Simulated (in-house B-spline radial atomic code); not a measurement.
# Hs: a test of the box radius, part 2 of 2

How far can the box radius be changed before the Hs run goes wrong?

Calculated with an in-house B-spline radial atomic code; scalar-relativistic (X2C) OLYP, spin-polarised. How far can the box radius be changed before the Hs run goes wrong?

## Step 8: Box radius 15

Input settings:

```ini
Z = 108
electrons = 108.0
configuration = [Rn] 5f14 6d6 7s2
hamiltonian = x2c
method = optx,lyp
spin_polarised = True
nucleus = fermi
rms_radius = 5.966643181944908
mass_number = 269
atomic_mass = 269.133649
speed_of_light = 137.035999084
knot_spacing = 0.22
spline_order = 8
gauss_points = 12
box_radius = 15.0
max_iterations = 70
damping = 0.5
damped_steps = 3
diis_vectors = 10
tolerance = 1e-08
start = Thomas-Fermi
```

From the record:

```text
{
  "status": "converged",
  "warnings": ["6d down reaches the box edge", "7s down reaches the box edge"],
  "scf [iteration, energy, orbital gradient]": [
    [1, -42623.0655348, 2.72],
    [2, -42626.5209647, 0.373],
    [3, -42628.209061, 0.0999],
    [4, -42628.3903667, 0.048],
    [5, -42628.3742026, 0.0246],
    [6, -42628.3911264, 0.018],
    [7, -42628.4061944, 0.00166],
    [8, -42628.4063576, 0.000275],
    [9, -42628.4063621, 3.97e-05],
    [10, -42628.4063622, 4.02e-06],
    [11, -42628.4063622, 6.36e-07]
  ],
  "energy [hartree]": {"total": -42628.4063622, "kinetic": 58590.260541, "nuclear": -116036.396336, "coulomb": 15497.8788624, "xc": -680.149429649},
  "orbitals [hartree, bohr; first row names the columns]": [
    ["name", "occ", "eps", "<r>"],
    ["1s up", 1.0, -6359.9494, 0.0094713],
    ["1s down", 1.0, -6359.9495, 0.0094713],
    ["2s up", 1.0, -1271.0923, 0.042859],
    ["2s down", 1.0, -1271.0883, 0.042859],
    ["2p up", 3.0, -994.5215, 0.042424],
    ["2p down", 3.0, -994.51793, 0.042424],
    ["3s up", 1.0, -337.11266, 0.11379],
    ["3s down", 1.0, -337.1111, 0.11379],
    ["3p up", 3.0, -262.63806, 0.12136],
    ["3p down", 3.0, -262.63647, 0.12136],
    ["3d up", 5.0, -207.88102, 0.1131],
    ["3d down", 5.0, -207.87816, 0.1131],
    ["4s up", 1.0, -94.09079, 0.24461],
    ["4s down", 1.0, -94.087678, 0.24461],
    ["4p up", 3.0, -69.791304, 0.26962],
    ["4p down", 3.0, -69.78838, 0.26962],
    ["4d up", 5.0, -49.249318, 0.28068],
    ["4d down", 5.0, -49.245823, 0.28068],
    ["5s up", 1.0, -23.309776, 0.48789],
    ["5s down", 1.0, -23.302385, 0.48792],
    ["5p up", 3.0, -15.253122, 0.5562],
    ["5p down", 3.0, -15.247023, 0.55626],
    ["4f up", 7.0, -30.51132, 0.26802],
    ["4f down", 7.0, -30.50802, 0.26801],
    ["5d up", 5.0, -7.9913723, 0.63732],
    ["5d down", 5.0, -7.9860332, 0.63716],
    ["6s up", 1.0, -3.8297504, 1.0297],
    ["6s down", 1.0, -3.7995982, 1.0241],
    ["6p up", 3.0, -1.7959088, 1.2877],
    ["6p down", 3.0, -1.7321246, 1.275],
    ["5f up", 7.0, -1.5805782, 0.80369],
    ["5f down", 7.0, -1.5666348, 0.7988],
    ["6d up", 5.0, -0.21745162, 2.0464],
    ["6d down", 1.0, -0.12892062, 2.1759],
    ["7s up", 1.0, -0.29763303, 2.7256],
    ["7s down", 1.0, -0.23020151, 2.9228]
  ],
  "sum_r [bohr^k]": {"-1": 1159.69, "1": 60.81326, "2": 83.02558},
  "energy_minus_base [hartree]": 5.70595148e-07
}
```

Run time: 0.13 s. Hardware: 1 thread, shared host.


## Step 9: Box radius 25

Settings: those of step 8 with these lines changed.

```diff
@@ -14,3 +14,3 @@
 gauss_points = 12
-box_radius = 15.0
+box_radius = 25.0
 max_iterations = 70
```

From the record:

```text
{
  "status": "converged",
  "scf [iteration, energy, orbital gradient]": [
    [1, -42623.0655366, 2.72],
    [2, -42626.5189273, 0.373],
    [3, -42628.2083749, 0.0999],
    [4, -42628.3903381, 0.048],
    [5, -42628.3741309, 0.0247],
    [6, -42628.391123, 0.018],
    [7, -42628.406194, 0.00167],
    [8, -42628.4063582, 0.000275],
    [9, -42628.4063628, 3.97e-05],
    [10, -42628.4063629, 4.02e-06],
    [11, -42628.4063629, 6.31e-07]
  ],
  "energy [hartree]": {"total": -42628.4063629, "kinetic": 58590.2605356, "nuclear": -116036.395889, "coulomb": 15497.8784163, "xc": -680.149425849},
  "orbitals [hartree, bohr; first row names the columns]": [
    ["name", "occ", "eps", "<r>"],
    ["1s up", 1.0, -6359.9494, 0.0094713],
    ["1s down", 1.0, -6359.9495, 0.0094713],
    ["2s up", 1.0, -1271.0923, 0.042859],
    ["2s down", 1.0, -1271.0883, 0.042859],
    ["2p up", 3.0, -994.52151, 0.042424],
    ["2p down", 3.0, -994.51793, 0.042424],
    ["3s up", 1.0, -337.11266, 0.11379],
    ["3s down", 1.0, -337.1111, 0.11379],
    ["3p up", 3.0, -262.63806, 0.12136],
    ["3p down", 3.0, -262.63647, 0.12136],
    ["3d up", 5.0, -207.88103, 0.1131],
    ["3d down", 5.0, -207.87817, 0.1131],
    ["4s up", 1.0, -94.090794, 0.24461],
    ["4s down", 1.0, -94.087682, 0.24461],
    ["4p up", 3.0, -69.791308, 0.26962],
    ["4p down", 3.0, -69.788384, 0.26962],
    ["4d up", 5.0, -49.249322, 0.28068],
    ["4d down", 5.0, -49.245827, 0.28068],
    ["5s up", 1.0, -23.30978, 0.48789],
    ["5s down", 1.0, -23.302389, 0.48792],
    ["5p up", 3.0, -15.253126, 0.5562],
    ["5p down", 3.0, -15.247027, 0.55626],
    ["4f up", 7.0, -30.511324, 0.26802],
    ["4f down", 7.0, -30.508024, 0.26801],
    ["5d up", 5.0, -7.9913765, 0.63732],
    ["5d down", 5.0, -7.9860373, 0.63716],
    ["6s up", 1.0, -3.8297546, 1.0297],
    ["6s down", 1.0, -3.7996023, 1.0241],
    ["6p up", 3.0, -1.795913, 1.2877],
    ["6p down", 3.0, -1.7321286, 1.275],
    ["5f up", 7.0, -1.5805824, 0.80369],
    ["5f down", 7.0, -1.5666389, 0.7988],
    ["6d up", 5.0, -0.21745542, 2.0464],
    ["6d down", 1.0, -0.12892422, 2.176],
    ["7s up", 1.0, -0.29763615, 2.7256],
    ["7s down", 1.0, -0.23020435, 2.9228]
  ],
  "sum_r [bohr^k]": {"-1": 1159.69, "1": 60.81338, "2": 83.02729},
  "energy_minus_base [hartree]": -8.54415703e-08
}
```

Run time: 0.14 s. Hardware: 1 thread, shared host.

## Step 10: Box radius 100

Settings: those of step 9 with these lines changed.

```diff
@@ -14,3 +14,3 @@
 gauss_points = 12
-box_radius = 25.0
+box_radius = 100
 max_iterations = 70
```

From the record:

```text
{
  "status": "converged",
  "scf [iteration, energy, orbital gradient]": [
    [1, -42623.0655365, 2.72],
    [2, -42626.5189068, 0.373],
    [3, -42628.2083682, 0.0999],
    [4, -42628.3903378, 0.048],
    [5, -42628.3741302, 0.0247],
    [6, -42628.391123, 0.018],
    [7, -42628.406194, 0.00167],
    [8, -42628.4063582, 0.000275],
    [9, -42628.4063627, 3.97e-05],
    [10, -42628.4063628, 4.02e-06],
    [11, -42628.4063628, 6.3e-07]
  ],
  "energy [hartree]": {"total": -42628.4063628, "kinetic": 58590.2605361, "nuclear": -116036.395888, "coulomb": 15497.8784145, "xc": -680.149425828},
  "orbitals [hartree, bohr; first row names the columns]": [
    ["name", "occ", "eps", "<r>"],
    ["1s up", 1.0, -6359.9494, 0.0094713],
    ["1s down", 1.0, -6359.9495, 0.0094713],
    ["2s up", 1.0, -1271.0923, 0.042859],
    ["2s down", 1.0, -1271.0883, 0.042859],
    ["2p up", 3.0, -994.52151, 0.042424],
    ["2p down", 3.0, -994.51793, 0.042424],
    ["3s up", 1.0, -337.11266, 0.11379],
    ["3s down", 1.0, -337.1111, 0.11379],
    ["3p up", 3.0, -262.63806, 0.12136],
    ["3p down", 3.0, -262.63647, 0.12136],
    ["3d up", 5.0, -207.88103, 0.1131],
    ["3d down", 5.0, -207.87817, 0.1131],
    ["4s up", 1.0, -94.090794, 0.24461],
    ["4s down", 1.0, -94.087682, 0.24461],
    ["4p up", 3.0, -69.791308, 0.26962],
    ["4p down", 3.0, -69.788384, 0.26962],
    ["4d up", 5.0, -49.249322, 0.28068],
    ["4d down", 5.0, -49.245827, 0.28068],
    ["5s up", 1.0, -23.30978, 0.48789],
    ["5s down", 1.0, -23.302389, 0.48792],
    ["5p up", 3.0, -15.253127, 0.5562],
    ["5p down", 3.0, -15.247027, 0.55626],
    ["4f up", 7.0, -30.511324, 0.26802],
    ["4f down", 7.0, -30.508024, 0.26801],
    ["5d up", 5.0, -7.9913765, 0.63732],
    ["5d down", 5.0, -7.9860374, 0.63716],
    ["6s up", 1.0, -3.8297546, 1.0297],
    ["6s down", 1.0, -3.7996023, 1.0241],
    ["6p up", 3.0, -1.795913, 1.2877],
    ["6p down", 3.0, -1.7321285, 1.275],
    ["5f up", 7.0, -1.5805824, 0.80369],
    ["5f down", 7.0, -1.5666389, 0.7988],
    ["6d up", 5.0, -0.21745543, 2.0464],
    ["6d down", 1.0, -0.12892423, 2.176],
    ["7s up", 1.0, -0.29763618, 2.7256],
    ["7s down", 1.0, -0.23020437, 2.9228]
  ],
  "sum_r [bohr^k]": {"-1": 1159.69, "1": 60.81338, "2": 83.02729},
  "energy_minus_base [hartree]": -3.80096026e-08
}
```

It took 0.24 s on 1 thread, shared host.

## Step 11: Box radius 200

Settings: those of step 10 with these lines changed.

```diff
@@ -14,3 +14,3 @@
 gauss_points = 12
-box_radius = 100
+box_radius = 200
 max_iterations = 70
```

From the record:

```text
{
  "status": "converged",
  "scf [iteration, energy, orbital gradient]": [
    [1, -42623.0655366, 2.72],
    [2, -42626.5189069, 0.373],
    [3, -42628.2083682, 0.0999],
    [4, -42628.3903378, 0.048],
    [5, -42628.3741302, 0.0247],
    [6, -42628.391123, 0.018],
    [7, -42628.406194, 0.00167],
    [8, -42628.4063582, 0.000275],
    [9, -42628.4063628, 3.97e-05],
    [10, -42628.4063629, 4.02e-06],
    [11, -42628.4063629, 6.3e-07]
  ],
  "energy [hartree]": {"total": -42628.4063629, "kinetic": 58590.260536, "nuclear": -116036.395887, "coulomb": 15497.878414, "xc": -680.149425817},
  "orbitals [hartree, bohr; first row names the columns]": [
    ["name", "occ", "eps", "<r>"],
    ["1s up", 1.0, -6359.9494, 0.0094713],
    ["1s down", 1.0, -6359.9495, 0.0094713],
    ["2s up", 1.0, -1271.0923, 0.042859],
    ["2s down", 1.0, -1271.0883, 0.042859],
    ["2p up", 3.0, -994.52151, 0.042424],
    ["2p down", 3.0, -994.51793, 0.042424],
    ["3s up", 1.0, -337.11266, 0.11379],
    ["3s down", 1.0, -337.1111, 0.11379],
    ["3p up", 3.0, -262.63806, 0.12136],
    ["3p down", 3.0, -262.63647, 0.12136],
    ["3d up", 5.0, -207.88103, 0.1131],
    ["3d down", 5.0, -207.87817, 0.1131],
    ["4s up", 1.0, -94.090794, 0.24461],
    ["4s down", 1.0, -94.087682, 0.24461],
    ["4p up", 3.0, -69.791308, 0.26962],
    ["4p down", 3.0, -69.788384, 0.26962],
    ["4d up", 5.0, -49.249322, 0.28068],
    ["4d down", 5.0, -49.245827, 0.28068],
    ["5s up", 1.0, -23.30978, 0.48789],
    ["5s down", 1.0, -23.302389, 0.48792],
    ["5p up", 3.0, -15.253127, 0.5562],
    ["5p down", 3.0, -15.247027, 0.55626],
    ["4f up", 7.0, -30.511324, 0.26802],
    ["4f down", 7.0, -30.508024, 0.26801],
    ["5d up", 5.0, -7.9913765, 0.63732],
    ["5d down", 5.0, -7.9860374, 0.63716],
    ["6s up", 1.0, -3.8297546, 1.0297],
    ["6s down", 1.0, -3.7996023, 1.0241],
    ["6p up", 3.0, -1.795913, 1.2877],
    ["6p down", 3.0, -1.7321285, 1.275],
    ["5f up", 7.0, -1.5805824, 0.80369],
    ["5f down", 7.0, -1.5666389, 0.7988],
    ["6d up", 5.0, -0.21745542, 2.0464],
    ["6d down", 1.0, -0.12892423, 2.176],
    ["7s up", 1.0, -0.29763619, 2.7256],
    ["7s down", 1.0, -0.23020439, 2.9228]
  ],
  "sum_r [bohr^k]": {"-1": 1159.69, "1": 60.81338, "2": 83.02729},
  "energy_minus_base [hartree]": -1.00924808e-07
}
```

Wall time 0.42 s (1 thread, shared host).

## Step 12: Results

The summary covers parts 1 to 2.

| run | outcome | iterations | energy less the reference (hartree) |
| --- | --- | --- | --- |
| reference | converged | 11 | 0 |
| box radius 2 | converged | 9 | +22.5 |
| box radius 3 | converged | 10 | +2.88 |
| box radius 5 | converged | 10 | +0.137 |
| box radius 7.5 | converged | 11 | +0.00514 |
| box radius 10 | converged | 11 | +0.000216 |
| box radius 15 | converged | 11 | below noise |
| box radius 25 | converged | 11 | below noise |
| box radius 100 | converged | 11 | below noise |
| box radius 200 | converged | 11 | below noise |

**Reading.** Of 9 changed inputs, 4 gave the reference energy within 1e-04 hartree and 5 converged to another value. The worst converged miss is +22.5 hartree (box radius 2): so small a box squeezes the electrons and raises the energy.
